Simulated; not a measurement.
**64-atom supercell of rocksalt SrO**

What do PBEsol, HSE06 and r²SCAN give for the perfect crystal in this cell, and at what cost?

Program: an electronic-structure code, PAW, plane waves. These are calculated values, not measurements.

### 1 The starting cell

64 atoms (32 O, 32 Sr); a = 10.245 Å, b = 10.245 Å, c = 10.245 Å, α = 90.00°, β = 90.00°, γ = 90.00°.

Plan of the steps: (2) PBEsol cell relaxation at the single k point (¼, ¼, ¼), on 1 × NVIDIA H100 80GB HBM3 with 4 threads of AMD EPYC 7R13; (3) HSE06 single point at the Γ point alone, on 1 × NVIDIA H100 80GB HBM3 with 4 threads of AMD EPYC 7R13; (4) r²SCAN single point at the Γ point alone, on 1 × NVIDIA H100 80GB HBM3 with 4 threads of AMD EPYC 7R13.

### 2 PBEsol relaxation of the cell and the positions

Contents of in.yaml:

```yaml
crystal:
  lattice:
    - [10.245493, 0.000000, 0.000000]
    - [0.000000, 10.245493, 0.000000]
    - [0.000000, 0.000000, 10.245493]
  atoms:
    - { symbol: O, position: [0.250000, 0.000000, 0.000000] }
    - { symbol: O, position: [0.250000, 0.000000, 0.500000] }
    - { symbol: O, position: [0.250000, 0.500000, 0.000000] }
    - { symbol: O, position: [0.250000, 0.500000, 0.500000] }
    - { symbol: O, position: [0.750000, 0.000000, 0.000000] }
    - { symbol: O, position: [0.750000, 0.000000, 0.500000] }
    - { symbol: O, position: [0.750000, 0.500000, 0.000000] }
    - { symbol: O, position: [0.750000, 0.500000, 0.500000] }
    - { symbol: O, position: [0.000000, 0.250000, 0.000000] }
    - { symbol: O, position: [0.000000, 0.250000, 0.500000] }
    - { symbol: O, position: [0.000000, 0.750000, 0.000000] }
    - { symbol: O, position: [0.000000, 0.750000, 0.500000] }
    - { symbol: O, position: [0.500000, 0.250000, 0.000000] }
    - { symbol: O, position: [0.500000, 0.250000, 0.500000] }
    - { symbol: O, position: [0.500000, 0.750000, 0.000000] }
    - { symbol: O, position: [0.500000, 0.750000, 0.500000] }
    - { symbol: O, position: [0.000000, 0.000000, 0.250000] }
    - { symbol: O, position: [0.000000, 0.000000, 0.750000] }
    - { symbol: O, position: [0.000000, 0.500000, 0.250000] }
    - { symbol: O, position: [0.000000, 0.500000, 0.750000] }
    - { symbol: O, position: [0.500000, 0.000000, 0.250000] }
    - { symbol: O, position: [0.500000, 0.000000, 0.750000] }
    - { symbol: O, position: [0.500000, 0.500000, 0.250000] }
    - { symbol: O, position: [0.500000, 0.500000, 0.750000] }
    - { symbol: O, position: [0.250000, 0.250000, 0.250000] }
    - { symbol: O, position: [0.250000, 0.250000, 0.750000] }
    - { symbol: O, position: [0.250000, 0.750000, 0.250000] }
    - { symbol: O, position: [0.250000, 0.750000, 0.750000] }
    - { symbol: O, position: [0.750000, 0.250000, 0.250000] }
    - { symbol: O, position: [0.750000, 0.250000, 0.750000] }
    - { symbol: O, position: [0.750000, 0.750000, 0.250000] }
    - { symbol: O, position: [0.750000, 0.750000, 0.750000] }
    - { symbol: Sr, position: [0.000000, 0.000000, 0.000000] }
    - { symbol: Sr, position: [0.000000, 0.000000, 0.500000] }
    - { symbol: Sr, position: [0.000000, 0.500000, 0.000000] }
    - { symbol: Sr, position: [0.000000, 0.500000, 0.500000] }
    - { symbol: Sr, position: [0.500000, 0.000000, 0.000000] }
    - { symbol: Sr, position: [0.500000, 0.000000, 0.500000] }
    - { symbol: Sr, position: [0.500000, 0.500000, 0.000000] }
    - { symbol: Sr, position: [0.500000, 0.500000, 0.500000] }
    - { symbol: Sr, position: [0.250000, 0.250000, 0.000000] }
    - { symbol: Sr, position: [0.250000, 0.250000, 0.500000] }
    - { symbol: Sr, position: [0.250000, 0.750000, 0.000000] }
    - { symbol: Sr, position: [0.250000, 0.750000, 0.500000] }
    - { symbol: Sr, position: [0.750000, 0.250000, 0.000000] }
    - { symbol: Sr, position: [0.750000, 0.250000, 0.500000] }
    - { symbol: Sr, position: [0.750000, 0.750000, 0.000000] }
    - { symbol: Sr, position: [0.750000, 0.750000, 0.500000] }
    - { symbol: Sr, position: [0.250000, 0.000000, 0.250000] }
    - { symbol: Sr, position: [0.250000, 0.000000, 0.750000] }
    - { symbol: Sr, position: [0.250000, 0.500000, 0.250000] }
    - { symbol: Sr, position: [0.250000, 0.500000, 0.750000] }
    - { symbol: Sr, position: [0.750000, 0.000000, 0.250000] }
    - { symbol: Sr, position: [0.750000, 0.000000, 0.750000] }
    - { symbol: Sr, position: [0.750000, 0.500000, 0.250000] }
    - { symbol: Sr, position: [0.750000, 0.500000, 0.750000] }
    - { symbol: Sr, position: [0.000000, 0.250000, 0.250000] }
    - { symbol: Sr, position: [0.000000, 0.250000, 0.750000] }
    - { symbol: Sr, position: [0.000000, 0.750000, 0.250000] }
    - { symbol: Sr, position: [0.000000, 0.750000, 0.750000] }
    - { symbol: Sr, position: [0.500000, 0.250000, 0.250000] }
    - { symbol: Sr, position: [0.500000, 0.250000, 0.750000] }
    - { symbol: Sr, position: [0.500000, 0.750000, 0.250000] }
    - { symbol: Sr, position: [0.500000, 0.750000, 0.750000] }
  symmetry: { detect: false }
kpoints:
  mp_grid: { grid: [1, 1, 1], shift: [0.25, 0.25, 0.25] }
hamiltonian:
  xc: pbesol
scf:
  occupations: { method: fermi_dirac, width: 0.01 }
relax:
  f_tol: 0.03
  max_steps: 80
  escape_saddle: false
  adjacent_minimum: "off"
  cell: { fix: [shape] }
output:
  forces: true
  eigenvalues: true
  populations: true
```

The run is started by

```sh
$ dft run in.yaml --threads 4 --pin off --max-ram 61750MiB --runs-dir r --events-out ev --progress --plain --backend cuda --devices 0, --max-vram 37GiB
```

The program printed:

```text
Pseudopotentials: kind: paw
Functional definition: PBEsol
  exchange = pbesol_x
  correlation = pbesol_c
Crystal: 64 atoms, lattice volume = 1075.471 Å³
Basis set: ecut = 420 eV, 21079 PW (Γ), exchange–correlation on 144×144×144 points (8 copies of the dense FFT grid, shifted against one another)
Bands: 320, of which v1, the nominal top of the filled ones, is band 256 counted from 1 (255 counted from 0)
Symmetry: 1 space group operations
k-points: 1
Non-local potential: O, projectors of the file, l = 0: 2, l = 1: 2, l = 2: 1
Non-local potential: Sr, projectors of the file, l = 0: 3, l = 1: 2, l = 2: 2
PAW form: soft (Blöchl's): semilocal exchange-correlation on the pseudo side does not see the compensation charge
PAW frozen core: O, regenerated for the run's functional, and the local potential with it (the file was generated under x = pbe(κ = 0.804, μ = 0.2195149727645171), c = pbe(β = 0.06672455060314922))
PAW frozen core: Sr, regenerated for the run's functional, and the local potential with it (the file was generated under x = pbe(κ = 0.804, μ = 0.2195149727645171), c = pbe(β = 0.06672455060314922))
PAW one-centre angular grid: O, 110 points (default); XC on 64 Gauss nodes
PAW one-centre angular grid: Sr, 110 points (default); XC on 64 Gauss nodes
Initial density: superposition of atomic densities (neutral atoms: chi_scale 0, normalization atom), corrected by the library's trained network
Initial wavefunctions: pseudopotential atomic-orbital guess
Functional: x = pbesol(κ = 0.804, μ = 0.12345679012345678), c = pbesol(β = 0.046)
SCF iter   1: F=—  HF=-129796.206729 eV  |F-HF|=—  |Δ(HF+E_count)|=         —  Δρ=1.47e-2  dr2=2.20e0  ethr=1.77e-3  ⟨swp⟩=9.0  Hψ=1637  notcnv=0  defer=47
preconditioner: auto → Resta (q_TF=auto, 2.411 Å⁻¹)  ε∞=3.7  [insulator: Δε(μ)=3.681 eV  Ē_g=14.587 eV  σ=0.010 eV  W_gap=1.00  n_scr=250 (ndim 8)  ℏωp=24.0 eV  f_vac=0.000  D(μ)=0.00/eV (n_scr^D=0)  ε∞_Penn≈3.7]
SCF iter   2: F=—  HF=-129795.743355 eV  |F-HF|=—  |Δ(HF+E_count)|=   4.63e-1  Δρ=2.79e-3  dr2=1.09e-1  ethr=4.30e-4  ⟨swp⟩=2.0  Hψ=467  notcnv=0  defer=57
SCF iter   3: F=—  HF=-129795.721801 eV  |F-HF|=—  |Δ(HF+E_count)|=   2.16e-2  Δρ=9.14e-4  dr2=6.64e-3  ethr=2.14e-5  ⟨swp⟩=2.0  Hψ=366  notcnv=0  defer=57
SCF iter   4: F=—  HF=-129795.719355 eV  |F-HF|=—  |Δ(HF+E_count)|=   2.45e-3  Δρ=1.26e-4  dr2=2.24e-4  ethr=1.30e-6  ⟨swp⟩=2.0  Hψ=487  notcnv=0  defer=57
SCF iter   5: F=—  HF=-129795.722948 eV  |F-HF|=—  |Δ(HF+E_count)|=   3.59e-3  Δρ=3.19e-5  dr2=9.49e-6  ethr=4.38e-8  ⟨swp⟩=2.0  Hψ=459  notcnv=0  defer=57
SCF iter   6: F=—  HF=-129795.717737 eV  |F-HF|=—  |Δ(HF+E_count)|=   5.21e-3  Δρ=8.22e-6  dr2=4.53e-7  ethr=1.85e-9  ⟨swp⟩=2.0  Hψ=519  notcnv=0  defer=57
SCF iter   7: F=-129795.717737 eV  HF=-129795.717737 eV  |F-HF|=6.46e-8  |Δ(HF+E_count)|=   4.07e-7  Δρ=3.43e-6  dr2=9.38e-8  ethr=1.95e-11  ⟨swp⟩=18.0  Hψ=2348  notcnv=0
SCF 1 converged in 7 iterations: F = -129795.717737 eV  dr2 = 9.38e-8
relax step   1: F+E_penalty+E_count = -129795.71773720 eV  Δ(F+E_penalty+E_count) = +0.000e0 eV  max|allowed force component| = 2.238e-5 eV/Å  Δτ_max = 0.0000 Å  P = -0.030 GPa  Ω = 1075.471 Å³  fix = [alpha, beta, gamma, b/a, c/a]  reactions: b/a +0.000, c/a -0.000 GPa; alpha +0.024, beta +0.024, gamma +0.024 GPa/rad  (7 SCF iters, dr2 threshold 1.00e-7 eV, accepted)
Initial density: handed on by an earlier stage of this run
Initial wavefunctions: pseudopotential atomic-orbital guess (no wavefunctions were taken with the density)
iter 1 solved again at ethr=1.64e-7 eV; its pass at ethr=3.10e-3 eV (dr2=8.41e-4 eV) is discarded
SCF iter   1: F=—  HF=-129795.723214 eV  |F-HF|=—  |Δ(HF+E_count)|=         —  Δρ=7.88e-6  dr2=3.47e-7  ethr=1.64e-7  ⟨swp⟩=18.0  Hψ=3309  notcnv=0  defer=1
eigensolver tolerance schedule: the retry pair's looser diagonalisation over-reported the residual by 2421.92 of it (diagonalisation noise at 0.15 of the residual, at the tolerance the schedule requests for it); recorded, not acted on — ethr = c·dr2/N_el stays at c = 1.0e-1
[... from here the SCF cycle lines were not kept, up to the last twenty ...]
preconditioner: auto → Resta (q_TF=auto, 2.411 Å⁻¹)  ε∞=3.7  [insulator: Δε(μ)=3.900 eV  Ē_g=14.655 eV  σ=0.010 eV  W_gap=1.00  n_scr=250 (ndim 8)  ℏωp=24.0 eV  f_vac=0.000  D(μ)=0.00/eV (n_scr^D=0)  ε∞_Penn≈3.7]
SCF iter   2: F=—  HF=-129795.717737 eV  |F-HF|=—  |Δ(HF+E_count)|=   5.48e-3  Δρ=2.99e-6  dr2=4.32e-8  ethr=6.78e-11  ⟨swp⟩=3.0  Hψ=880  notcnv=0  defer=2
SCF iter   3: F=—  HF=-129795.717737 eV  |F-HF|=—  |Δ(HF+E_count)|=   1.94e-8  Δρ=1.81e-6  dr2=1.35e-8  ethr=8.43e-12  ⟨swp⟩=2.0  Hψ=454  notcnv=0  defer=2
SCF iter   4: F=—  HF=-129795.717737 eV  |F-HF|=—  |Δ(HF+E_count)|=   1.83e-8  Δρ=3.79e-7  dr2=9.16e-10  ethr=2.63e-12  ⟨swp⟩=2.0  Hψ=483  notcnv=0  defer=2
iter 5 did not close the SCF: its close was put off for the readings that it lacked (scf_convergence_deferred on its scf_iter line)
SCF iter   5: F=-129795.717737 eV  HF=-129795.717737 eV  |F-HF|=5.82e-11  |Δ(HF+E_count)|=   1.25e-9  Δρ=6.61e-8  dr2=4.01e-11  ethr=1.00e-12  ⟨swp⟩=1.0  Hψ=263  notcnv=0  defer=2
iter 6 did not close the SCF: its close was put off for the readings that it lacked (scf_convergence_deferred on its scf_iter line)
SCF iter   6: F=-129795.717737 eV  HF=-129795.717737 eV  |F-HF|=5.82e-11  |Δ(HF+E_count)|=  2.91e-11  Δρ=5.83e-8  dr2=1.10e-11  ethr=1.00e-12  ⟨swp⟩=1.0  Hψ=263  notcnv=0  defer=2
iter 7 did not close the SCF: its close was put off for the readings that it lacked (scf_convergence_deferred on its scf_iter line)
SCF iter   7: F=-129795.717737 eV  HF=-129795.717737 eV  |F-HF|=1.46e-11  |Δ(HF+E_count)|=  2.91e-11  Δρ=1.19e-8  dr2=7.08e-13  ethr=1.00e-12  ⟨swp⟩=1.0  Hψ=263  notcnv=0  defer=2
iter 8 did not close the SCF: its close was put off for the readings that it lacked (scf_convergence_deferred on its scf_iter line)
SCF iter   8: F=-129795.717737 eV  HF=-129795.717737 eV  |F-HF|=2.91e-11  |Δ(HF+E_count)|=  1.46e-11  Δρ=6.24e-9  dr2=2.11e-13  ethr=1.00e-12  ⟨swp⟩=1.0  Hψ=263  notcnv=0  defer=2
SCF iter   9: F=-129795.717737 eV  HF=-129795.717737 eV  |F-HF|=5.82e-11  |Δ(HF+E_count)|=  4.37e-11  Δρ=3.98e-9  dr2=7.07e-14  ethr=1.00e-12  ⟨swp⟩=15.0  Hψ=1423  notcnv=0
SCF 2 converged in 9 iterations: F = -129795.717737 eV  dr2 = 7.07e-14
relax step   2: F+E_penalty+E_count = -129795.71773725 eV  Δ(F+E_penalty+E_count) = -5.063e-8 eV  max|allowed force component| = 8.750e-9 eV/Å  Δτ_max = 0.0000 Å  P = -0.030 GPa  Ω = 1075.471 Å³  fix = [alpha, beta, gamma, b/a, c/a]  reactions: b/a +0.000, c/a -0.000 GPa; alpha +0.024, beta +0.024, gamma +0.024 GPa/rad  stress off target by 3.01e-2 GPa on what of the cell is left free  SCF on the [...]
SCF converged after 9 iterations
Free energy (F): -129795.717737 eV
Harris-Foulkes:  -129795.717737 eV  (|F-HF|=5.82e-11)
Internal energy: -129795.717737 eV  (E = F + TS)
E sigma→0 (E₀):  -129795.717737 eV
Fermi energy:    9.634485 eV
--- Per-component energies (eV) ---
  E_band       = -1834.904139
  E_kinetic    = 13513.835328
  E_local      = -27445.294395  (includes V_loc(G=0)·N_el)
  E_nonlocal   = 8058.942675
  E_hartree    = 7372.002655
  E_xc         = -7890.108831
  E_vxc        = -8247.327629  (∫ρ·V_xc dr)
  E_paw        = -89485.720817  (= ΣΔE_a)
  E_vpaw       = -2459.142324  (= ΣTr[D̂ρ^β])
  E_aug_tail   = 0.076926  (compensation charges beyond the density's cutoff)
  E_ewald      = -33924.879608
  E_core_change = 5.428330  (= ΣΔE_core)
  E_smearing   = -0.000000  (= −TS)
  E_closure    = -0.000000  (closes the sum)
  Σ components = -129795.717737   (vs F -129795.717737, Δ=0.00e0)
--- Forces (eV/Å), atoms counted from 1 ---
  atom   1  O     -0.00000000     0.00000000     0.00000000
  atom   2  O     -0.00000000     0.00000000    -0.00000000
  atom   3  O     -0.00000000    -0.00000000     0.00000000
  atom   4  O     -0.00000000    -0.00000000    -0.00000000
  atom   5  O     -0.00000000    -0.00000000     0.00000000
  atom   6  O     -0.00000000     0.00000000    -0.00000000
  atom   7  O      0.00000000    -0.00000000     0.00000000
  atom   8  O     -0.00000000    -0.00000000    -0.00000000
  atom   9  O     -0.00000000    -0.00000000     0.00000000
  atom  10  O     -0.00000000    -0.00000000    -0.00000000
  atom  11  O     -0.00000000    -0.00000000     0.00000000
  atom  12  O     -0.00000000    -0.00000000    -0.00000000
  atom  13  O      0.00000000     0.00000000     0.00000000
  atom  14  O      0.00000000    -0.00000000    -0.00000000
  atom  15  O      0.00000000    -0.00000000     0.00000000
  atom  16  O      0.00000000     0.00000000    -0.00000000
  atom  17  O     -0.00000000    -0.00000000     0.00000000
  atom  18  O     -0.00000000    -0.00000000    -0.00000000
  atom  19  O     -0.00000000    -0.00000000     0.00000000
  atom  20  O     -0.00000000    -0.00000000    -0.00000000
  atom  21  O      0.00000000    -0.00000000    -0.00000000
  atom  22  O      0.00000000    -0.00000000    -0.00000000
  atom  23  O     -0.00000000     0.00000000    -0.00000000
  atom  24  O      0.00000000    -0.00000000     0.00000000
  atom  25  O     -0.00000000     0.00000000    -0.00000000
  atom  26  O     -0.00000000     0.00000000    -0.00000000
  atom  27  O      0.00000000    -0.00000000    -0.00000000
  atom  28  O      0.00000000    -0.00000000    -0.00000000
  atom  29  O     -0.00000000    -0.00000000    -0.00000000
  atom  30  O     -0.00000000    -0.00000000    -0.00000000
  atom  31  O     -0.00000000    -0.00000000    -0.00000000
  atom  32  O     -0.00000000     0.00000000     0.00000000
  atom  33  Sr    -0.00000001    -0.00000000    -0.00000000
  atom  34  Sr    -0.00000001    -0.00000000    -0.00000000
  atom  35  Sr    -0.00000000    -0.00000000     0.00000000
  atom  36  Sr    -0.00000000    -0.00000001    -0.00000001
  atom  37  Sr     0.00000000    -0.00000000    -0.00000000
  atom  38  Sr     0.00000000    -0.00000000    -0.00000000
  atom  39  Sr    -0.00000000    -0.00000000     0.00000000
  atom  40  Sr    -0.00000000    -0.00000000    -0.00000001
  atom  41  Sr    -0.00000000     0.00000000    -0.00000001
  atom  42  Sr    -0.00000000    -0.00000000    -0.00000000
  atom  43  Sr    -0.00000000    -0.00000001    -0.00000000
  atom  44  Sr    -0.00000000    -0.00000000    -0.00000001
  atom  45  Sr    -0.00000000    -0.00000000     0.00000000
  atom  46  Sr     0.00000000    -0.00000001    -0.00000001
  atom  47  Sr    -0.00000000    -0.00000000     0.00000000
  atom  48  Sr    -0.00000000     0.00000000    -0.00000001
  atom  49  Sr     0.00000000    -0.00000001    -0.00000000
  atom  50  Sr    -0.00000000    -0.00000000    -0.00000000
  atom  51  Sr    -0.00000000    -0.00000000    -0.00000001
  atom  52  Sr    -0.00000000    -0.00000001     0.00000000
  atom  53  Sr    -0.00000000    -0.00000000     0.00000000
  atom  54  Sr    -0.00000000    -0.00000000    -0.00000001
  atom  55  Sr     0.00000000    -0.00000000    -0.00000000
  atom  56  Sr    -0.00000000    -0.00000001    -0.00000000
  atom  57  Sr    -0.00000001     0.00000000     0.00000000
  atom  58  Sr    -0.00000000    -0.00000000    -0.00000000
  atom  59  Sr    -0.00000001    -0.00000001    -0.00000000
  atom  60  Sr    -0.00000000    -0.00000000    -0.00000000
  atom  61  Sr     0.00000000    -0.00000000    -0.00000000
  atom  62  Sr     0.00000000    -0.00000001    -0.00000000
  atom  63  Sr     0.00000000    -0.00000000    -0.00000000
  atom  64  Sr    -0.00000000     0.00000000    -0.00000000
  max |Σ_I F_I| component: 1.06e-7 eV/Å
--- Stress (GPa, compression-positive) ---
       -0.030052      -0.024408      -0.024408
       -0.024408      -0.030052      -0.024408
       -0.024408      -0.024408      -0.030052
  P = ⅓ Tr σ = -0.0301 GPa (-0.301 kbar)
--- Band table (eV) ---
  k-point 0: bands = [... 244 lower levels ..., "7.5350", "7.5953", "7.5953", "7.5953", "7.6010", "7.6010", "7.6010", "7.6535", "7.6535", "7.6535", "7.6863", "7.6863", "11.5862", "11.5862", "11.5862", "12.1291", "12.1291", "12.1291", "12.5287", "13.0154", "13.0154", "13.0154", "13.0154", "13.0154", ... 52 higher levels ...]
--- Relaxed structure (1 steps of the walk, 1 accepted, 1 SCFs on fresh bases) ---
  F+E_penalty+E_count = -129795.71773725 eV   max|allowed force component| = 8.750e-9 eV/Å   (the final SCF, on the basis selected at the relaxed cell)
  cell:  # Å, volume = 1075.4707 Å³
    - [10.245493, 0.0, 0.0]
    - [0.0, 10.245493, 0.0]
    - [0.0, 0.0, 10.245493]
  atoms:
    - { symbol: O, position: [0.24999999999999997, 0.0, 0.0] }
    - { symbol: O, position: [0.24999999999999997, 0.0, 0.49999999999999994] }
[... 62 atoms left out; the next input holds them all, rounded ...]
--- Löwdin populations: 64 sites ---
  site symbol       q [e]
     0      O      7.3271
     1      O      7.3271
     2      O      7.3271
     3      O      7.3271
     4      O      7.3271
     5      O      7.3271
     6      O      7.3271
     7      O      7.3271
     8      O      7.3271
     9      O      7.3271
    10      O      7.3271
    11      O      7.3271
    12      O      7.3271
    13      O      7.3271
    14      O      7.3271
    15      O      7.3271
    16      O      7.3271
    17      O      7.3271
    18      O      7.3271
    19      O      7.3271
    20      O      7.3271
    21      O      7.3271
    22      O      7.3271
    23      O      7.3271
    24      O      7.3271
    25      O      7.3271
    26      O      7.3271
    27      O      7.3271
    28      O      7.3271
    29      O      7.3271
    30      O      7.3271
    31      O      7.3271
    32     Sr      8.3589
    33     Sr      8.3589
    34     Sr      8.3589
    35     Sr      8.3589
    36     Sr      8.3589
    37     Sr      8.3589
    38     Sr      8.3589
    39     Sr      8.3589
    40     Sr      8.3589
    41     Sr      8.3589
    42     Sr      8.3589
    43     Sr      8.3589
    44     Sr      8.3589
    45     Sr      8.3589
    46     Sr      8.3589
    47     Sr      8.3589
    48     Sr      8.3589
    49     Sr      8.3589
    50     Sr      8.3589
    51     Sr      8.3589
    52     Sr      8.3589
    53     Sr      8.3589
    54     Sr      8.3589
    55     Sr      8.3589
    56     Sr      8.3589
    57     Sr      8.3589
    58     Sr      8.3589
    59     Sr      8.3589
    60     Sr      8.3589
    61     Sr      8.3589
    62     Sr      8.3589
    63     Sr      8.3589
  spilling = 0.019622 (of n_electrons = 512.000000)
```

Wall time 16 s (1 × NVIDIA H100 80GB HBM3 with 4 threads of AMD EPYC 7R13, shared host); peak host memory 1.3 GiB.

Recorded steps of the relaxation (solves on a freshly chosen basis count as rows, and their energies jump a little):

| accepted step | energy change (eV) | largest force component (eV/Å) | SCF cycles | pressure (GPa) |
| --- | --- | --- | --- | --- |
| 1 | 0.000 | 0.000 | 7 | -0.03 |
| 2 | 0.000 | 0.000 | 9 | -0.03 |

|  | before | after | change |
| --- | --- | --- | --- |
| a (Å) | 10.245 | 10.245 | +0.00 % |
| b (Å) | 10.245 | 10.245 | +0.00 % |
| c (Å) | 10.245 | 10.245 | +0.00 % |
| volume (Å³/atom) | 16.804 | 16.804 | +0.00 % |

Bond lengths by pair after relaxation (within a distance cut, which drops stretched bonds):

| pair | count | mean (Å) | spread (Å) | least | most |
| --- | --- | --- | --- | --- | --- |
| O–Sr | 192 | 2.561 | 0.000 | 2.561 | 2.561 |

Spacing of the frontier levels at the single k point (¼, ¼, ¼): 3.90 eV (7.686 to 11.586 eV).

(Continued in part 2 of 3.)
